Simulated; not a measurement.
# Zn: one candidate of a structure search, part 2 of 2

The task: take a trial cell of Zn to zero force and stress.

DFT PBE, scalar-relativistic, plane waves, PAW.

### 4 Full relaxation

The end of the coarse run is made exact in the group found at a tolerance of 0.06 Å and reduced to its primitive cell, now 1 atoms.

input.yaml reads:

```yaml
crystal:
  lattice:
    - [-1.7347608309, 1.7347608309, 1.2913025885]
    - [1.7347608309, -1.7347608309, 1.2913025885]
    - [1.7347608309, 1.7347608309, -1.2913025885]
  atoms:
    - { symbol: Zn, position: [0.0, 0.0, 0.0] }
basis:
  ecutwfc: 420
kpoints:
  mp_grid: { grid: [26, 26, 26] }
hamiltonian:
  xc: pbe
scf:
  occupations: { method: gaussian, width: 0.1 }
output:
  forces: true
  stress: true
  eigenvalues: true
  write_density: true
  write_potential: true
  elf: true
  volumetric_format: npy
relax:
  adjacent_minimum: "off"
  f_tol: 0.01
  max_steps: 80
  cell: { stress_tol: 0.05 }
```

The run is started by

```console
$ dft run input.yaml --threads 1 --pin off --max-ram 2560MiB --backend cpu --events-out ev --progress --plain --runs-dir out
```

The program printed:

```text
Warning: RAYON_NUM_THREADS=1 ignored (pool sized by the plan → 1); use --threads N
Engine: dft, x86_64-unknown-linux-gnu
Pseudopotentials: kind: paw
Pseudopotential: Zn, paw, valence charge 12, recommended cutoff 420 eV (normal), Zn.paw
Functional definition: PBE
  parameter kappa = 0.804
  parameter beta = 0.06672455060314922
  exchange = pbe_x(kappa = kappa, mu = beta*pi^2/3)
  correlation = pbe_c(beta = beta)
Crystal: 1 atoms, lattice volume = 15.544 Å³
Basis set: ecut = 420 eV, 325 PW (Γ), exchange–correlation on 40×40×40 points (8 copies of the dense FFT grid, shifted against one another)
Bands: 10, of which v1, the nominal top of the filled ones, is band 6 counted from 1 (5 counted from 0)
Symmetry: 16 space group operations
Space group: I4/mmm (ITA 139), of the structure as read, at distance tolerance 2.5e-5 Å
k-points: 1330 of 17576
Non-local potential: Zn, projectors of the file, l = 0: 2, l = 1: 2, l = 2: 3, l = 3: 1
PAW form: soft (Blöchl's): semilocal exchange-correlation on the pseudo side does not see the compensation charge
PAW one-centre angular grid: Zn, 590 points (default); XC on 64 Gauss nodes
Initial density: superposition of atomic densities (neutral atoms: chi_scale 0, normalization atom), corrected by the library's trained network
Initial wavefunctions: pseudopotential atomic-orbital guess
Functional: x = pbe(κ = 0.804, μ = 0.2195149727645171), c = pbe(β = 0.06672455060314922)
SCF iter   1: F=—  HF=-3319.011977 eV  |F-HF|=—  |Δ(HF+E_count)|=         —  Δρ=2.48e-3  dr2=5.98e-4  ethr=1.77e-3  ⟨swp⟩=4.8  Hψ=84809  notcnv=0
preconditioner: auto → none  [metal: Δε(μ)=0.006 eV  Ē_g=17.057 eV  σ=0.100 eV  W_gap=0.03  n_scr=4 (ndim 8)  ℏωp=32.6 eV  f_vac=0.000  D(μ)=0.29/eV (n_scr^D=0)  sad-step TF]
SCF iter   2: F=—  HF=-3319.011729 eV  |F-HF|=—  |Δ(HF+E_count)|=   2.48e-4  Δρ=1.60e-3  dr2=2.24e-4  ethr=4.98e-6  ⟨swp⟩=2.0  Hψ=31135  notcnv=0
SCF iter   3: F=—  HF=-3319.011617 eV  |F-HF|=—  |Δ(HF+E_count)|=   1.12e-4  Δρ=5.44e-4  dr2=3.32e-5  ethr=1.86e-6  ⟨swp⟩=2.0  Hψ=19930  notcnv=0
SCF iter   4: F=—  HF=-3319.011619 eV  |F-HF|=—  |Δ(HF+E_count)|=   1.15e-6  Δρ=2.05e-4  dr2=3.87e-6  ethr=2.76e-7  ⟨swp⟩=2.0  Hψ=21176  notcnv=0
SCF iter   5: F=—  HF=-3319.011618 eV  |F-HF|=—  |Δ(HF+E_count)|=   8.84e-7  Δρ=7.26e-5  dr2=4.97e-7  ethr=3.22e-8  ⟨swp⟩=2.6  Hψ=21861  notcnv=0
SCF iter   6: F=-3319.011618 eV  HF=-3319.011618 eV  |F-HF|=1.32e-8  |Δ(HF+E_count)|=   1.52e-7  Δρ=1.09e-5  dr2=1.09e-8  ethr=8.33e-10  ⟨swp⟩=8.9  Hψ=93077  notcnv=0
SCF 1 converged in 6 iterations: F = -3319.011618 eV  dr2 = 1.09e-8
relax step   1: F+E_penalty+E_count = -3319.01161760 eV  Δ(F+E_penalty+E_count) = +0.000e0 eV  max|allowed force component| = 0.000e0 eV/Å  Δτ_max = 0.0000 Å  P = +0.251 GPa  Ω = 15.544 Å³  (6 SCF iters, dr2 threshold 1.00e-7 eV, accepted)
Crystal: 1 atoms, lattice volume = 15.526 Å³
Initial density: handed on by an earlier stage of this run
Initial wavefunctions: those handed on with the density
iter 1 solved again at ethr=4.66e-8 eV; its pass at ethr=3.10e-3 eV (dr2=5.59e-6 eV) is discarded
SCF iter   1: F=—  HF=-3319.012581 eV  |F-HF|=—  |Δ(HF+E_count)|=         —  Δρ=2.43e-4  dr2=6.01e-6  ethr=4.66e-8  ⟨swp⟩=3.2  Hψ=128082  notcnv=0
preconditioner: auto → none  [metal: Δε(μ)=0.006 eV  Ē_g=17.053 eV  σ=0.100 eV  W_gap=0.04  n_scr=4 (ndim 8)  ℏωp=32.6 eV  f_vac=0.000  D(μ)=0.28/eV (n_scr^D=0)]
SCF iter   2: F=—  HF=-3319.012579 eV  |F-HF|=—  |Δ(HF+E_count)|=   1.47e-6  Δρ=1.10e-4  dr2=1.28e-6  ethr=4.66e-8  ⟨swp⟩=1.0  Hψ=13300  notcnv=0
SCF iter   3: F=—  HF=-3319.012580 eV  |F-HF|=—  |Δ(HF+E_count)|=   2.80e-7  Δρ=6.44e-5  dr2=3.30e-7  ethr=1.06e-8  ⟨swp⟩=2.7  Hψ=21800  notcnv=0
SCF iter   4: F=-3319.012579 eV  HF=-3319.012579 eV  |F-HF|=1.75e-10  |Δ(HF+E_count)|=   1.56e-7  Δρ=5.58e-6  dr2=2.89e-9  ethr=8.33e-10  ⟨swp⟩=8.8  Hψ=98025  notcnv=0
SCF 2 converged in 4 iterations: F = -3319.012579 eV  dr2 = 2.89e-9
relax step   2: F+E_penalty+E_count = -3319.01257937 eV  Δ(F+E_penalty+E_count) = -9.618e-4 eV  max|allowed force component| = 0.000e0 eV/Å  Δτ_max = 0.0000 Å  P = +0.108 GPa  Ω = 15.526 Å³  energy of the carried Pulay correction = +2.044e-5 eV  (4 SCF iters, dr2 threshold 1.00e-7 eV, accepted)
Crystal: 1 atoms, lattice volume = 15.483 Å³
iter 1 solved again at ethr=7.73e-8 eV; its pass at ethr=3.10e-3 eV (dr2=9.28e-6 eV) is discarded
SCF iter   1: F=—  HF=-3319.013012 eV  |F-HF|=—  |Δ(HF+E_count)|=         —  Δρ=2.44e-4  dr2=8.94e-6  ethr=7.73e-8  ⟨swp⟩=3.1  Hψ=130701  notcnv=0
preconditioner: auto → none  [metal: Δε(μ)=0.004 eV  Ē_g=17.070 eV  σ=0.100 eV  W_gap=0.02  n_scr=4 (ndim 8)  ℏωp=32.7 eV  f_vac=0.000  D(μ)=0.25/eV (n_scr^D=0)]
SCF iter   2: F=—  HF=-3319.013010 eV  |F-HF|=—  |Δ(HF+E_count)|=   1.50e-6  Δρ=1.72e-4  dr2=2.23e-6  ethr=7.45e-8  ⟨swp⟩=2.1  Hψ=20929  notcnv=0
SCF iter   3: F=—  HF=-3319.013010 eV  |F-HF|=—  |Δ(HF+E_count)|=   2.26e-7  Δρ=6.08e-5  dr2=5.24e-7  ethr=1.86e-8  ⟨swp⟩=2.0  Hψ=20115  notcnv=0
SCF iter   4: F=-3319.013010 eV  HF=-3319.013010 eV  |F-HF|=3.66e-9  |Δ(HF+E_count)|=   1.56e-7  Δρ=1.33e-5  dr2=1.34e-8  ethr=8.33e-10  ⟨swp⟩=6.1  Hψ=77472  notcnv=0
SCF 3 converged in 4 iterations: F = -3319.013010 eV  dr2 = 1.34e-8
relax step   3: F+E_penalty+E_count = -3319.01301030 eV  Δ(F+E_penalty+E_count) = -4.309e-4 eV  max|allowed force component| = 0.000e0 eV/Å  Δτ_max = 0.0000 Å  P = +0.061 GPa  Ω = 15.483 Å³  energy of the carried Pulay correction = +6.054e-5 eV  (4 SCF iters, dr2 threshold 1.00e-7 eV, accepted)
Crystal: 1 atoms, lattice volume = 15.501 Å³
iter 1 solved again at ethr=1.86e-8 eV; its pass at ethr=3.10e-3 eV (dr2=2.24e-6 eV) is discarded
SCF iter   1: F=—  HF=-3319.013002 eV  |F-HF|=—  |Δ(HF+E_count)|=         —  Δρ=1.39e-4  dr2=1.86e-6  ethr=1.86e-8  ⟨swp⟩=2.1  Hψ=118649  notcnv=0
preconditioner: auto → none  [metal: Δε(μ)=0.005 eV  Ē_g=17.063 eV  σ=0.100 eV  W_gap=0.03  n_scr=4 (ndim 8)  ℏωp=32.7 eV  f_vac=0.000  D(μ)=0.25/eV (n_scr^D=0)]
SCF iter   2: F=—  HF=-3319.013000 eV  |F-HF|=—  |Δ(HF+E_count)|=   1.70e-6  Δρ=4.73e-5  dr2=1.57e-7  ethr=1.55e-8  ⟨swp⟩=2.0  Hψ=20275  notcnv=0
SCF iter   3: F=—  HF=-3319.013000 eV  |F-HF|=—  |Δ(HF+E_count)|=   1.84e-7  Δρ=1.98e-5  dr2=4.30e-8  ethr=2.17e-10  ⟨swp⟩=9.5  Hψ=100951  notcnv=0
SCF iter   4: F=-3319.013000 eV  HF=-3319.013000 eV  |F-HF|=3.47e-10  |Δ(HF+E_count)|=   1.64e-8  Δρ=2.60e-6  dr2=7.61e-10  ethr=2.17e-10  ⟨swp⟩=6.7  Hψ=62967  notcnv=0
SCF 4 converged in 4 iterations: F = -3319.013000 eV  dr2 = 7.61e-10
relax step   4: F+E_penalty+E_count = -3319.01299999 eV  Δ(F+E_penalty+E_count) = +1.032e-5 eV  max|allowed force component| = 0.000e0 eV/Å  Δτ_max = 0.0000 Å  P = -0.028 GPa  Ω = 15.501 Å³  energy of the carried Pulay correction = +4.797e-5 eV  (4 SCF iters, dr2 threshold 2.61e-8 eV, accepted)
Initial wavefunctions: pseudopotential atomic-orbital guess (no wavefunctions were taken with the density)
iter 1 solved again at ethr=1.20e-6 eV; its pass at ethr=3.10e-3 eV (dr2=1.44e-4 eV) is discarded
SCF iter   1: F=—  HF=-3319.012917 eV  |F-HF|=—  |Δ(HF+E_count)|=         —  Δρ=2.57e-4  dr2=2.24e-7  ethr=1.20e-6  ⟨swp⟩=2.1  Hψ=116819  notcnv=0
eigensolver tolerance schedule: the retry pair's looser diagonalisation over-reported the residual by 642.13 of it (diagonalisation noise at 0.33 of the residual, at the tolerance the schedule requests for it); recorded, not acted on — ethr = c·dr2/N_el stays at c = 1.0e-1
preconditioner: auto → none  [metal: Δε(μ)=0.005 eV  Ē_g=17.062 eV  σ=0.100 eV  W_gap=0.03  n_scr=4 (ndim 8)  ℏωp=32.7 eV  f_vac=0.000  D(μ)=0.25/eV (n_scr^D=0)]
SCF iter   2: F=—  HF=-3319.012942 eV  |F-HF|=—  |Δ(HF+E_count)|=   2.50e-5  Δρ=1.29e-4  dr2=5.71e-8  ethr=1.86e-9  ⟨swp⟩=2.1  Hψ=18621  notcnv=0
SCF iter   3: F=—  HF=-3319.012951 eV  |F-HF|=—  |Δ(HF+E_count)|=   8.75e-6  Δρ=9.26e-6  dr2=7.01e-9  ethr=4.76e-10  ⟨swp⟩=2.0  Hψ=21234  notcnv=0
SCF iter   4: F=—  HF=-3319.012951 eV  |F-HF|=—  |Δ(HF+E_count)|=   1.24e-9  Δρ=7.81e-7  dr2=1.73e-11  ethr=5.84e-11  ⟨swp⟩=2.0  Hψ=20212  notcnv=0
SCF iter   5: F=-3319.012951 eV  HF=-3319.012951 eV  |F-HF|=5.00e-12  |Δ(HF+E_count)|=  1.83e-10  Δρ=1.47e-7  dr2=8.73e-13  ethr=1.00e-12  ⟨swp⟩=5.0  Hψ=50333  notcnv=0
SCF 5 converged in 5 iterations: F = -3319.012951 eV  dr2 = 8.73e-13
relax step   5: F+E_penalty+E_count = -3319.01295090 eV  Δ(F+E_penalty+E_count) = +4.909e-5 eV  max|allowed force component| = 0.000e0 eV/Å  Δτ_max = 0.0000 Å  P = -0.035 GPa  Ω = 15.501 Å³  stress off target by 4.11e-2 GPa  SCF on the basis re-selected at this cell (its energy is not comparable with the rows above)  (5 SCF iters)
basis re-selected at this cell: Δ(F+E_penalty+E_count) = +4.909e-5 eV, ΔP = -0.007 GPa vs the last step (what re-selecting the basis moved, of the pressure what is left beyond the Pulay correction that the steps carried, after the strain that the cell walked since its last selection, with what the two solves' SCF thresholds leave and, on support functions, any second-order correction that the steps lacked; it is no measure of the basis error at this ecutwfc). This SCF's stress stands 4.11e-2 GPa from its target on what of the cell is left free (relax.cell.stress_tol is 5.00e-2 GPa) and its largest allowed force component is 0.00e0 eV/Å (relax.f_tol is 1.00e-2 eV/Å): within both
SCF converged after 5 iterations
Free energy (F): -3319.012951 eV
Harris-Foulkes:  -3319.012951 eV  (|F-HF|=5.00e-12)
Internal energy: -3319.011684 eV  (E = F + TS)
E sigma→0 (E₀):  -3319.012317 eV
Entropy (-TS):   -0.001267 eV (-1.267 meV/atom)
Fermi energy:    10.646677 eV
--- Per-component energies (eV) ---
  E_band       = 45.852005
  E_kinetic    = 130.897762
  E_local      = -1552.094263  (includes V_loc(G=0)·N_el)
  E_nonlocal   = 610.485597
  E_hartree    = 650.340711
  E_xc         = -137.668043
  E_vxc        = -52.540352  (∫ρ·V_xc dr)
  E_paw        = -1824.700486  (= ΣΔE_a)
  E_vpaw       = -391.577779  (= ΣTr[D̂ρ^β])
  E_aug_tail   = -0.000365  (compensation charges beyond the density's cutoff)
  E_ewald      = -1196.272598
  E_smearing   = -0.001267  (= −TS)
  E_closure    = 0.000000  (closes the sum)
  Σ components = -3319.012951   (vs F -3319.012951, Δ=0.00e0)
--- Forces (eV/Å), atoms counted from 1 ---
  atom   1  Zn    -0.00000000     0.00000000    -0.00000000
  max |Σ_I F_I| component: 1.97e-31 eV/Å
--- Stress (GPa, compression-positive) ---
       -0.031538       0.000000      -0.000000
        0.000000      -0.031538       0.000000
        0.000000       0.000000      -0.041130
  P = ⅓ Tr σ = -0.0347 GPa (-0.347 kbar)
--- Band table (eV; the first three rows and the last of 1330) ---
  k-point 0: bands = ["0.5107", "2.8051", "3.1030", "3.3810", "3.3810", "3.6848", "25.2480", "25.2480", "28.0161", "29.7312"]
  k-point 1: bands = ["0.5486", "2.8092", "3.1007", "3.3794", "3.3878", "3.6814", "24.4524", "25.2928", "28.4441", "30.1608"]
  k-point 2: bands = ["0.6615", "2.8218", "3.0945", "3.3746", "3.4079", "3.6715", "22.9668", "25.4263", "28.8055", "31.4549"]
  k-point 1329: bands = ["2.4005", "2.5379", "3.8229", "3.8229", "3.8788", "12.5342", "12.5342", "14.9274", "17.3894", "21.8496"]
--- Relaxed structure (4 steps of the walk, 4 accepted, 1 SCFs on fresh bases) ---
  F+E_penalty+E_count = -3319.01295090 eV   max|allowed force component| = 0.000e0 eV/Å   (the final SCF, on the basis selected at the relaxed cell)
  cell:  # Å, volume = 15.5007 Å³
    - [-1.722167811610012, 1.722167811610012, 1.3065927056852698]
    - [1.722167811610012, -1.722167811610012, 1.3065927056852698]
    - [1.722167811610012, 1.722167811610012, -1.3065927056852698]
  atoms:
    - { symbol: Zn, position: [0.0, 0.0, 0.0] }
```

It took 2.9 min on 1 thread of Intel Xeon at 2.50GHz (Skylake/Cascade Lake), shared host; peak memory 0.59 GiB.

The steps of the relaxation:

| step | energy from step 1 (eV/cell) | largest force component (eV/Å) | pressure (GPa) | volume (Å³) |
| --- | --- | --- | --- | --- |
| 1 | 0.0000 | 0.0000 | 0.25 | 15.54 |
| 2 | -0.0010 | 0.0000 | 0.11 | 15.53 |
| 3 | -0.0014 | 0.0000 | 0.06 | 15.48 |
| 4 | -0.0014 | 0.0000 | -0.03 | 15.50 |
| 5 | -0.0013 | 0.0000 | -0.03 | 15.50 |

Step 1 is the start. Step 5 repeats the geometry before it on a plane-wave basis chosen anew for that cell, so its energy need not be comparable with the rows above.

Lengths and angles in the start's conventional setting:

|  | before | after | change |
| --- | --- | --- | --- |
| a (Å) | 3.470 | 3.444 | -0.7 % |
| b (Å) | 3.470 | 3.444 | -0.7 % |
| c (Å) | 2.583 | 2.613 | +1.2 % |
| volume (Å³/atom) | 15.54 | 15.50 | -0.3 % |
| shortest distance (Å) | 2.583 | 2.613 | +1.2 % |
| space group (0.01 Å) | I4/mmm | I4/mmm | same |

Forces and stress were held to the start's 16 operations: a distortion of lower symmetry was not tested.

The maps below are laid out on this run's own conventional cell (a, b, c = 3.444, 3.444, 2.613 Å).

Density in a lattice plane of the grid's cell (edges 3.44 and 2.61 Å, at 0.000 of the third edge), which holds Zn.

Ten even steps from '0' (0.10 e/Å³) to '9' (45.69 e/Å³):
```
753100000000000000000135
321000000000000000000012
100000000000000000000000
000000000000000000000000
000000000000000000000000
000000000000000000000000
000000000000000000000000
000000000000000000000000
000000000000000000000000
000000000000000000000000
000000000000000000000000
000000000000000000000000
100000000000000000000000
321000000000000000000012
753100000000000000000135
974100000000000000000147
```
Columns run along the first of these edges and rows up along the second, over one cell in 24 and 16 even steps from the bottom left corner. Atoms in the plane (fractional): Zn at (0.00, 0.00).

ELF in the same plane.

Ten even steps from ' ' (0.00) to '@' (0.40):
```
        ..--==========================--..      
      ..::========++++======++++========::..    
  ....::====++++++++++======++++++++++====::....
::----==++++++++++++++======++++++++++++++==----
====++++++++******++++======++++******++++++++==
**********######**++++======++++**######********
######%%%%%%%%####**++======++**####%%%%%%%%####
@@@@@@@@@@@@@@%%##**++======++**##%%@@@@@@@@@@@@
######%%%%%%%%####**++======++**####%%%%%%%%####
**********######**++++======++++**######********
====++++++++******++++======++++******++++++++==
::----==++++++++++++++======++++++++++++++==----
  ....::====++++++++++======++++++++++====::....
      ..::========++++======++++========::..    
        ..--==========================--..      
        ..--==========================--..      
```
Columns run along the first of these edges and rows up along the second, over one cell in 24 and 16 even steps from the bottom left corner. Atoms in the plane (fractional): Zn at (0.00, 0.00).

Both are smooth fields of the valence electrons: close to the nuclei they are not physical.

### 5 Results

This closing draws on all 2 parts. Changes of volume or cell count from the first structure of part 1.

| quantity | value |
| --- | --- |
| symmetry at the end (tolerance 0.05 Å) | space group I4/mmm (No. 139) |
| conventional cell | a = 3.444 Å, b = 3.444 Å, c = 2.613 Å, α = 90.00°, β = 90.00°, γ = 90.00° |
| volume | 15.50 Å³/atom |
| energy over the standard state | +0.02 eV/atom |
| gap on the mesh | none (metal) |

**Reading.** The symmetry goes from space group P4/nmm (No. 129) to space group I4/mmm (No. 139), and the volume per atom grows by 2.0 % from the first guess. It lies above the element's standard state, so it is metastable at best. No finished test with a distortion of lower symmetry is shown, so the end may be a saddle point.
